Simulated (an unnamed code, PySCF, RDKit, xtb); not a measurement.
**C2H3Cl3Si: ranking a sample of isomers**

Which of a sample of isomers of C2H3Cl3Si is the most stable in the gas at 298.15 K, and what are its properties? The sample is small against all isomers, and the most stable one of this formula need not be in it. One structure proposed beforehand is put among the starts (marked given), to see whether the search confirms or beats it.

Plan: many cheap relaxations first (GFN2-xTB), then density-functional screening, relaxation at PBE0-D4/def2-SVP, vibrations (at GFN2-xTB) and a final energy. The numbers are computed, not measured.

**1. Candidates**

Isomers were drawn by moving bonds and hydrogen atoms under normal valences; this is a sample, not all of them. O–O, O–halogen and N–halogen bonds and N–N–N chains are not drawn. That gives 12 candidates.

```
label                 SMILES     spin
 c088     C=C(Cl)[SiH](Cl)Cl  singlet
 c153    Cl/C=C(/Cl)[SiH2]Cl  singlet
 c175  Cl[C@@H]1C[Si]1(Cl)Cl  singlet
 c187      C=C[Si](Cl)(Cl)Cl  singlet
 c224     Cl/C=C/[SiH](Cl)Cl  singlet
 c346    Cl[Si@@H]1CC1(Cl)Cl  singlet
 c400      Cl/C=[Si](\Cl)CCl  singlet
 c533      Cl/C=[Si](/Cl)CCl  singlet
 c639    Cl/C=C(\Cl)[SiH2]Cl  singlet
 c850     Cl/C=C\[SiH](Cl)Cl  singlet
 c942     Cl/C=[SiH]/C(Cl)Cl  singlet
 c976     Cl/C=[SiH]\C(Cl)Cl  singlet
```

Candidates are built by distance geometry, with a force field where one applies, in up to four conformers (letters a to d).

**2. Cheap relaxation of all starts**

All 40 starts are relaxed the same way. One of them, c672a (drawn by moving bonds of c355a, generation 2, embedded by distance geometry and MMFF94), in full:

start.xyz reads:

```xyz
9
c672a
C      0.590648     0.800694    -0.474718
C      1.068955     2.019307    -0.074819
Cl     1.515422    -0.294161    -1.419281
Cl     0.232547     3.222798     0.876918
Cl     2.683090     2.492123    -0.434902
Si    -1.194941     0.240593    -0.062854
H     -1.453938    -1.052748    -0.639416
H     -1.351254     0.185789     1.422840
H     -2.188495     1.233111    -0.632023
```

Started as:

```sh
$ xtb start.xyz --gfn 2 --opt
```

Standard output, shortened:

```text
* xtb version 6.7.1
[...]
          :  # basis functions                  51          :
[...]
          :  # electrons                        36          :
[...]
          :  Hamiltonian                  GFN2-xTB          :
[...]
          :  net charge                          0          :
          :  unpaired electrons                  0          :
[...]
   *** convergence criteria satisfied after 17 iterations ***
[...]
   *** GEOMETRY OPTIMIZATION CONVERGED AFTER 7 ITERATIONS ***
[...]
   *** convergence criteria satisfied after 3 iterations ***
[...]
         ::                     SUMMARY                     ::
         :::::::::::::::::::::::::::::::::::::::::::::::::::::
         :: total energy             -21.172537363448 Eh    ::
         :: gradient norm              0.000553936507 Eh/a0 ::
         :: HOMO-LUMO gap              3.626002845561 eV    ::
         ::.................................................::
         :: SCC energy               -21.281334119846 Eh    ::
         :: -> isotropic ES            0.020045462660 Eh    ::
         :: -> anisotropic ES          0.000486092745 Eh    ::
         :: -> anisotropic XC          0.001309998682 Eh    ::
         :: -> dispersion             -0.009646332979 Eh    ::
         :: repulsion energy           0.108796756398 Eh    ::
         :: add. restraining           0.000000000000 Eh    ::
         :: total charge               0.000000000000 e     ::
         :::::::::::::::::::::::::::::::::::::::::::::::::::::
[...]
        18        2.0000           -0.4012475             -10.9185 (HOMO)
        19                         -0.2679943              -7.2925 (LUMO)
[...]
     #   Z          covCN         q      C6AA      α(0)
     1   6          2.846    -0.058    29.424     8.890
     2   6          2.849     0.135    25.040     8.201
     3  17          1.015    -0.143   103.625    15.574
     4  17          1.137    -0.106   102.491    15.488
     5  17          1.083    -0.108   102.552    15.493
     6  14          3.721     0.456    98.172    18.970
     7   1          0.920    -0.056     4.243     3.221
     8   1          0.919    -0.060     4.345     3.260
     9   1          0.919    -0.060     4.346     3.260
[...]
     #   Z sym  total        # sym  WBO       # sym  WBO       # sym  WBO
 ---------------------------------------------------------------------------
     1   6      3.848 --     2      1.789     3      1.011     6      0.803
     2   6      3.871 --     1      1.789     5      1.002     4      0.993
     3  17      1.156 --     1      1.011
     4  17      1.197 --     2      0.993
     5  17      1.189 --     2      1.002
     6  14      3.582 --     7      0.903     9      0.898     8      0.898
                             1      0.803
     7   1      0.995 --     6      0.903
     8   1      0.996 --     6      0.898
     9   1      0.996 --     6      0.898
 ---------------------------------------------------------------------------
[...]
molecular dipole:
                 x           y           z       tot (Debye)
 q only:       -1.277      -0.451       0.274
   full:       -0.604      -0.270       0.101       1.701
molecular quadrupole (traceless):
[...]
          | TOTAL ENERGY              -21.172537363448 Eh   |
          | GRADIENT NORM               0.000553936507 Eh/α |
          | HOMO-LUMO GAP               3.626002845561 eV   |
           -------------------------------------------------
[...]
```

**3. What the search left**

40 of the 40 relaxations converged; 6 ended on a minimum already found. 34 distinct structures remain, the lowest 22 here:

```
label  start           SMILES after     spin  energy (kcal/mol)
c187a  given      C=C[Si](Cl)(Cl)Cl  singlet                0.0
c850a  drawn     Cl/C=C\[SiH](Cl)Cl  singlet               15.2
c224b  drawn     Cl/C=C/[SiH](Cl)Cl  singlet               15.4
c224a  drawn     Cl/C=C/[SiH](Cl)Cl  singlet               15.5
c850b  drawn     Cl/C=C\[SiH](Cl)Cl  singlet               15.6
c088a  drawn     C=C(Cl)[SiH](Cl)Cl  singlet               16.8
c088b  drawn     C=C(Cl)[SiH](Cl)Cl  singlet               16.8
c849a  drawn        ClCC=[Si](Cl)Cl  singlet               33.4
c281a  drawn      CC(Cl)=[Si](Cl)Cl  singlet               34.8
c355a  drawn      Cl[SiH2]C=C(Cl)Cl  singlet               36.1
c153a  drawn    Cl/C=C(/Cl)[SiH2]Cl  singlet               37.3
c175a  drawn  Cl[C@@H]1C[Si]1(Cl)Cl  singlet               38.0
c639a  drawn    Cl/C=C(\Cl)[SiH2]Cl  singlet               38.4
c189a  drawn       Cl[SiH]=CC(Cl)Cl  singlet               56.9
c189b  drawn       Cl[SiH]=CC(Cl)Cl  singlet               57.0
c943a  drawn       ClCC(Cl)=[SiH]Cl  singlet               57.5
c346a  drawn    Cl[Si@@H]1CC1(Cl)Cl  singlet               57.8
c943b  drawn       ClCC(Cl)=[SiH]Cl  singlet               57.9
c953a  drawn      ClC1C(Cl)[SiH]1Cl  singlet               60.4
c953b  drawn      ClC1C(Cl)[SiH]1Cl  singlet               62.3
c672a  drawn    [SiH3]C(Cl)=C(Cl)Cl  singlet               62.9
c476b  drawn      C=[Si](Cl)C(Cl)Cl  singlet               71.3
```

**4. Screening with a density functional**

A choice of the minima (the low ones first, few conformers of a pattern, up to a cap) and the lowest that fell apart get a single point at r2SCAN-D4/def2-SVP on the tight-binding geometry, and one at HF/STO-3G for comparison. The lowest singlets are also tried as triplets at the same geometry (label ending in t). The first, c187a:

input.yaml reads:

```yaml
crystal:
  periodic: [false, false, false]
  atoms:
    - {symbol: C, position_ang: [-0.542986, -0.063319, 1.519592]}
    - {symbol: C, position_ang: [0.442963, -0.111789, 0.634762]}
    - {symbol: Cl, position_ang: [-0.974545, -1.392935, -1.950842]}
    - {symbol: Cl, position_ang: [2.036944, -0.057509, -2.113255]}
    - {symbol: Cl, position_ang: [-0.613715, 1.859122, -1.675457]}
    - {symbol: Si, position_ang: [0.222233, 0.070941, -1.231496]}
    - {symbol: H, position_ang: [-0.366031, -0.173441, 2.577615]}
    - {symbol: H, position_ang: [-1.568326, 0.088969, 1.225487]}
    - {symbol: H, position_ang: [1.451964, -0.266338, 0.996394]}
basis:
  gaussian:
    orbitals: def2-SVP
hamiltonian:
  xc: {name: r2SCAN}
  dispersion: d4
scf:
  lower_state_search: off
output: {orbitals: {seedname: orbitals}}
```

Started as:

```sh
$ dft run input.yaml --threads 2 --pin off --max-ram 5220MiB --events-out events.jsonl --progress --plain --runs-dir runs
```

Standard output, shortened:

```text
Warning: RAYON_NUM_THREADS=2 ignored (pool sized by the plan → 2); use --threads N
Functional definition: r2SCAN
  name "r2SCAN"
[...]
1271 factors; their error is unknown
[...]
mean field -47552.07872526 eV, -1747.5066611967 hartree, gradient 4.3e-6 eV, S^2 0.000000; 0 other end points of the search recorded, 0 dependent functions left out
reference -47552.07873318 eV, -1747.5066614877 hartree; 40, 40 occupied and 75, 75 virtual orbitals, 1271 factors
Total energy: -47552.16198145 eV, -1747.5097208052 hartree
Checks for a lower state left out: stability, starts, cluster_reference, orbital_swaps, neighbouring_geometries, increment
```

It took 2.5 s on 2 threads of Arm Neoverse V1, shared host; peak memory 0.15 GiB.

Relative energies in kcal/mol, each column from its lowest structure that stays in one piece:

```
 label              SMILES     spin  GFN2-xTB  HF/STO-3G  r2SCAN-D4/def2-SVP
 c187a   C=C[Si](Cl)(Cl)Cl  singlet       0.0        0.0                 0.0
 c224b  Cl/C=C/[SiH](Cl)Cl  singlet      15.4       31.3                33.9
 c850a  Cl/C=C\[SiH](Cl)Cl  singlet      15.2       31.5                34.4
 c850b  Cl/C=C\[SiH](Cl)Cl  singlet      15.6       33.2                34.9
 c224a  Cl/C=C/[SiH](Cl)Cl  singlet      15.5       31.8                35.1
 c088b  C=C(Cl)[SiH](Cl)Cl  singlet      16.8       34.3                35.9
 c088a  C=C(Cl)[SiH](Cl)Cl  singlet      16.8       33.3                37.2
c187at   C=C[Si](Cl)(Cl)Cl  triplet         –          –                91.0
c224bt  Cl/C=C/[SiH](Cl)Cl  triplet         –          –               123.6
```

**5. Third filter: density-functional geometries**

3 candidates are relaxed at PBE0-D4/def2-SVP (chosen among the lowest in one piece). The first, c187a:

input.yaml, as its differences from that of step 4:

```diff
@@ -16,6 +16,7 @@
 hamiltonian:
-  xc: {name: r2SCAN}
+  xc: {name: PBE0}
   dispersion: d4
 scf:
-  lower_state_search: off
-output: {orbitals: {seedname: orbitals}}
+  lower_state_search: "off"
+relax:
+  f_tol: 0.006
```

Started as:

```sh
$ dft run input.yaml --threads 2 --pin off --max-ram 5220MiB --events-out events.jsonl --progress --plain --runs-dir runs
```

Standard output, shortened:

```text
Warning: RAYON_NUM_THREADS=2 ignored (pool sized by the plan → 2); use --threads N
[...]
Functional definition: PBE0
  name "PBE0"
[...]
1184 factors; integrals over basis functions are off by at most 4.2e-4 eV
[...]
mean field -47538.15816048 eV, -1746.9950898768 hartree, gradient 5.4e-6 eV, S^2 0.000000; 0 other end points of the search recorded, 0 dependent functions left out
[...]
reference -47538.15818503 eV, -1746.9950907790 hartree; 40, 40 occupied and 75, 75 virtual orbitals, 1184 factors
relax step   1: F+E_penalty+E_count = -47538.45613560 eV  Δ(F+E_penalty+E_count) = +0.000e0 eV  max|allowed force component| = 1.393e0 eV/Å  Δτ_max = 0.0000 Å  (14 SCF iters, accepted)
[...]
relax step   6: F+E_penalty+E_count = -47538.51882277 eV  Δ(F+E_penalty+E_count) = -2.350e-4 eV  max|allowed force component| = 1.389e-2 eV/Å  Δτ_max = 0.0053 Å  (14 SCF iters, accepted)
[...]
Atom 0 at    -0.406759     0.227447     1.536199 Å, force    -0.001634     0.001570     0.001455 eV/Å
Atom 1 at     0.304089    -0.405639     0.597418 Å, force     0.002179    -0.002849    -0.000234 eV/Å
Atom 2 at    -0.407358    -1.684676    -2.250872 Å, force    -0.000113    -0.000488    -0.000342 eV/Å
Atom 3 at     2.007876     0.559872    -1.936269 Å, force     0.000750     0.000414    -0.000610 eV/Å
Atom 4 at    -1.171931     1.480907    -1.531976 Å, force    -0.000206     0.000611    -0.000324 eV/Å
Atom 5 at     0.183706    -0.023971    -1.201606 Å, force    -0.000803     0.000443     0.001136 eV/Å
Atom 6 at    -0.310599    -0.025114     2.597420 Å, force     0.000494     0.000033    -0.000856 eV/Å
Atom 7 at    -1.113985     1.024122     1.282426 Å, force     0.000165    -0.000508    -0.000353 eV/Å
Atom 8 at     1.003462    -1.199248     0.890061 Å, force    -0.000832     0.000774     0.000129 eV/Å
Dipole moment:    -0.017147    -0.045958     0.459371 e Å
Checks for a lower state left out: stability, starts, cluster_reference, orbital_swaps, neighbouring_geometries, increment
```

Run time: 56 s. Hardware: 2 threads of Arm Neoverse V1, shared host; peak memory 0.26 GiB.

Energy change by step (eV): 0.0000, -0.0573, -0.0624, -0.0625, -0.0620, -0.0627, -0.0631, -0.0634, -0.0647, -0.0700, -0.0793, -0.0946, -0.0998, -0.1423, -0.1472, -0.1467, -0.1487, -0.1488, -0.1491, -0.1492.

After the run. Bond lengths: C1–C2 1.337 Å, C2–Si6 1.843 Å, Cl3–Si6 2.051 Å, Cl4–Si6 2.051 Å, Cl5–Si6 2.052 Å, C1–H7 1.095 Å, C1–H8 1.095 Å, C2–H9 1.098 Å. Some angles: C1–C2–Si6 123.5°, C2–Si6–Cl3 110.5°, C2–Si6–Cl4 110.5°, C2–Si6–Cl5 110.6°, Cl3–Si6–Cl4 107.7°, Cl3–Si6–Cl5 108.7°, Cl4–Si6–Cl5 108.7°, C1–C2–H9 119.6°, Si6–C2–H9 116.8°, C2–C1–H7 121.6°.

**6. After refinement**

```
label     spin  r2SCAN-D4/def2-SVP (kcal/mol)  PBE0-D4/def2-SVP, relaxed (kcal/mol)  time
c187a  singlet                            0.0                                   0.0  56 s
c224b  singlet                           33.9                                  35.6  22 s
c850a  singlet                           34.4                                  36.2  17 s
```

c187a: Bond lengths: C1–C2 1.337 Å, C2–Si6 1.843 Å, Cl3–Si6 2.051 Å, Cl4–Si6 2.051 Å, Cl5–Si6 2.052 Å, C1–H7 1.095 Å, C1–H8 1.095 Å, C2–H9 1.098 Å. Some angles: C1–C2–Si6 123.5°, C2–Si6–Cl3 110.5°, C2–Si6–Cl4 110.5°, C2–Si6–Cl5 110.6°, Cl3–Si6–Cl4 107.7°, Cl3–Si6–Cl5 108.7°, Cl4–Si6–Cl5 108.7°, C1–C2–H9 119.6°, Si6–C2–H9 116.8°, C2–C1–H7 121.6°.

c224b: Bond lengths: C1–C2 1.336 Å, C1–Cl3 1.719 Å, C2–Si6 1.846 Å, Cl4–Si6 2.059 Å, Cl5–Si6 2.059 Å, C1–H7 1.095 Å, C2–H8 1.095 Å, Si6–H9 1.483 Å. Some angles: C1–C2–Si6 119.9°, C2–C1–Cl3 124.2°, C2–Si6–Cl4 109.8°, C2–Si6–Cl5 109.8°, Cl4–Si6–Cl5 108.1°, C1–C2–H8 119.5°, Si6–C2–H8 120.6°, C2–C1–H7 123.5°, Cl3–C1–H7 112.4°, C2–Si6–H9 111.0°.

c850a: Bond lengths: C1–C2 1.336 Å, C1–Cl3 1.725 Å, C2–Si6 1.853 Å, Cl4–Si6 2.061 Å, Cl5–Si6 2.061 Å, C1–H7 1.094 Å, C2–H8 1.097 Å, Si6–H9 1.478 Å. Some angles: C1–C2–Si6 127.5°, C2–C1–Cl3 124.8°, C2–Si6–Cl4 108.0°, C2–Si6–Cl5 107.8°, Cl4–Si6–Cl5 108.2°, C1–C2–H8 115.7°, Si6–C2–H8 116.9°, C2–C1–H7 123.1°, Cl3–C1–H7 112.1°, C2–Si6–H9 115.0°.

**7. Are they minima? Harmonic frequencies**

The lowest few in one piece go on as finalists. In this search the thermal terms come from GFN2-xTB at its own nearest minimum. The first, c187a:

start.xyz reads:

```xyz
9
c187a
C     -0.406759     0.227447     1.536199
C      0.304089    -0.405639     0.597418
Cl    -0.407358    -1.684676    -2.250872
Cl     2.007876     0.559872    -1.936269
Cl    -1.171931     1.480907    -1.531976
Si     0.183706    -0.023971    -1.201606
H     -0.310599    -0.025114     2.597420
H     -1.113985     1.024122     1.282426
H      1.003462    -1.199248     0.890061
```

Started as:

```sh
$ xtb start.xyz --gfn 2 --ohess tight
```

Standard output, shortened:

```text
* xtb version 6.7.1
[...]
          :  # basis functions                  51          :
[...]
          :  # electrons                        36          :
[...]
          :  Hamiltonian                  GFN2-xTB          :
[...]
          :  net charge                          0          :
          :  unpaired electrons                  0          :
[...]
   *** convergence criteria satisfied after 15 iterations ***
[...]
   *** GEOMETRY OPTIMIZATION CONVERGED AFTER 6 ITERATIONS ***
[...]
   *** convergence criteria satisfied after 3 iterations ***
[...]
         ::                     SUMMARY                     ::
         :::::::::::::::::::::::::::::::::::::::::::::::::::::
         :: total energy             -21.273444022478 Eh    ::
         :: gradient norm              0.000162517231 Eh/a0 ::
         :: HOMO-LUMO gap              4.513742774895 eV    ::
         ::.................................................::
         :: SCC energy               -21.411743646092 Eh    ::
         :: -> isotropic ES            0.030075642500 Eh    ::
         :: -> anisotropic ES         -0.000480492915 Eh    ::
         :: -> anisotropic XC          0.006097848526 Eh    ::
         :: -> dispersion             -0.009288577342 Eh    ::
         :: repulsion energy           0.138299623614 Eh    ::
         :: add. restraining           0.000000000000 Eh    ::
         :: total charge               0.000000000000 e     ::
         :::::::::::::::::::::::::::::::::::::::::::::::::::::
[...]
        18        2.0000           -0.4288881             -11.6706 (HOMO)
        19                         -0.2630110              -7.1569 (LUMO)
[...]
molecular dipole:
                 x           y           z       tot (Debye)
 q only:       -0.019      -0.104       0.895
   full:       -0.005      -0.104       0.785       2.014
molecular quadrupole (traceless):
[...]
          | TOTAL ENERGY              -21.273444022556 Eh   |
          | TOTAL ENTHALPY            -21.217688360400 Eh   |
          | TOTAL FREE ENERGY         -21.262195777976 Eh   |
          | GRADIENT NORM               0.000161956169 Eh/α |
[...]
```

**8. Zero-point energy and free-energy terms**

As xtb prints them, at 298.15 K, with its own treatment of low modes:

```
label              SMILES     spin  lowest mode (cm⁻¹)  zero-point (kcal/mol)  G − E (kcal/mol)
c187a   C=C[Si](Cl)(Cl)Cl  singlet                  40                   29.0               7.1
c224b  Cl/C=C/[SiH](Cl)Cl  singlet                  20                   27.4               5.2
c850a  Cl/C=C\[SiH](Cl)Cl  singlet                 17i                   27.5               5.7
```

c850a keeps an imaginary mode, a small one that points to a nearly free motion; the harmonic terms are rough for it.

**9. Energies at the top level**

Single points at CCSD(T)/def2-SVP + MP2/def2-TZVPP - MP2/def2-SVP on the refined geometries decide the order.

c187a, CCSD(T)/def2-SVP:

input.yaml reads:

```yaml
crystal:
  periodic: [false, false, false]
  atoms:
    - {symbol: C, position_ang: [-0.406759, 0.227447, 1.536199]}
    - {symbol: C, position_ang: [0.304089, -0.405639, 0.597418]}
    - {symbol: Cl, position_ang: [-0.407358, -1.684676, -2.250872]}
    - {symbol: Cl, position_ang: [2.007876, 0.559872, -1.936269]}
    - {symbol: Cl, position_ang: [-1.171931, 1.480907, -1.531976]}
    - {symbol: Si, position_ang: [0.183706, -0.023971, -1.201606]}
    - {symbol: H, position_ang: [-0.310599, -0.025114, 2.597420]}
    - {symbol: H, position_ang: [-1.113985, 1.024122, 1.282426]}
    - {symbol: H, position_ang: [1.003462, -1.199248, 0.890061]}
basis:
  gaussian:
    orbitals: def2-SVP
correlation:
  method: ccsd_t
  frozen_orbitals: {C: 1, Si: 5, H: 0, Cl: 5}
```

Started as:

```sh
$ dft run input.yaml --threads 2 --pin off --max-ram 5220MiB --events-out events.jsonl --progress --plain --runs-dir runs
```

Standard output, shortened:

```text
Warning: RAYON_NUM_THREADS=2 ignored (pool sized by the plan → 2); use --threads N
Functional definition: HF
  name "HF"
[...]
1091 factors; integrals over basis functions are off by at most 1.2e-3 eV
[...]
mean field -47469.67025288 eV, -1744.4782056953 hartree, gradient 1.3e-6 eV, S^2 0.000000; 0 other end points of the search recorded, 0 dependent functions left out
22 core orbitals not correlated: weight in the atoms' cores, before any rotation towards them, 1.000 or more for the frozen orbitals, at most 0.000 for the correlated occupied ones
reference -47469.67025288 eV, -1744.4782056953 hartree; 18, 18 occupied and 75, 75 virtual orbitals, 1091 factors
second order -20.35123837 eV of doubles, -0.00000000 eV of singles
cycle   1  -21.40251520 eV  change    -1.1e0 eV  update   9.5e-2
[...]
cycle   9  -21.97089191 eV  change   -6.7e-7 eV  update   1.3e-5
perturbative correction -0.63487433 eV, -0.0233312011 hartree
Total energy: -47492.27601912 eV, -1745.3089522816 hartree
```

It took 14 s on 2 threads of Arm Neoverse V1, shared host; peak memory 0.5 GiB.

**10. c187a at MP2/def2-TZVPP**

input.yaml, as its differences from that of step 9:

```diff
@@ -13,6 +13,3 @@
 basis:
-  gaussian:
-    orbitals: def2-SVP
-correlation:
-  method: ccsd_t
-  frozen_orbitals: {C: 1, Si: 5, H: 0, Cl: 5}
+  gaussian: {orbitals: def2-TZVPP}
+correlation: {method: mp2, frozen_orbitals: {C: 1, Si: 5, H: 0, Cl: 5}}
```

Started as:

```sh
$ dft run input.yaml --threads 2 --pin off --max-ram 5220MiB --events-out events.jsonl --progress --plain --runs-dir runs
```

Standard output:

```text
Warning: RAYON_NUM_THREADS=2 ignored (pool sized by the plan → 2); use --threads N
[... 2 set-up lines as earlier in the session ...]
  exchange = exact_x
  correlation = 0
1613 factors; integrals over basis functions are off by at most 9.6e-4 eV
mean field evaluation 1: about -47484.7452 eV, gradient 3.0e1 eV
mean field evaluation 2: about -47485.1132 eV, gradient 3.1e1 eV
mean field evaluation 4: about -47487.7689 eV, gradient 3.8e0 eV
mean field evaluation 8: about -47487.8286 eV, gradient 2.5e-1 eV
mean field -47487.82899234 eV, -1745.1455270619 hartree, gradient 1.8e-6 eV, S^2 0.000000; 0 other end points of the search recorded, 0 dependent functions left out
22 core orbitals not correlated: weight in the atoms' cores, before any rotation towards them, 1.000 or more for the frozen orbitals, at most 0.000 for the correlated occupied ones
reference -47487.82899234 eV, -1745.1455270619 hartree; 18, 18 occupied and 232, 232 virtual orbitals, 1613 factors
second order -27.16937860 eV of doubles, -0.00000000 eV of singles
Total energy: -47514.99837095 eV, -1746.1439833096 hartree
```

It took 11 s on 2 threads of Arm Neoverse V1, shared host; peak memory 0.74 GiB.

(Continued in part 2 of 2.)
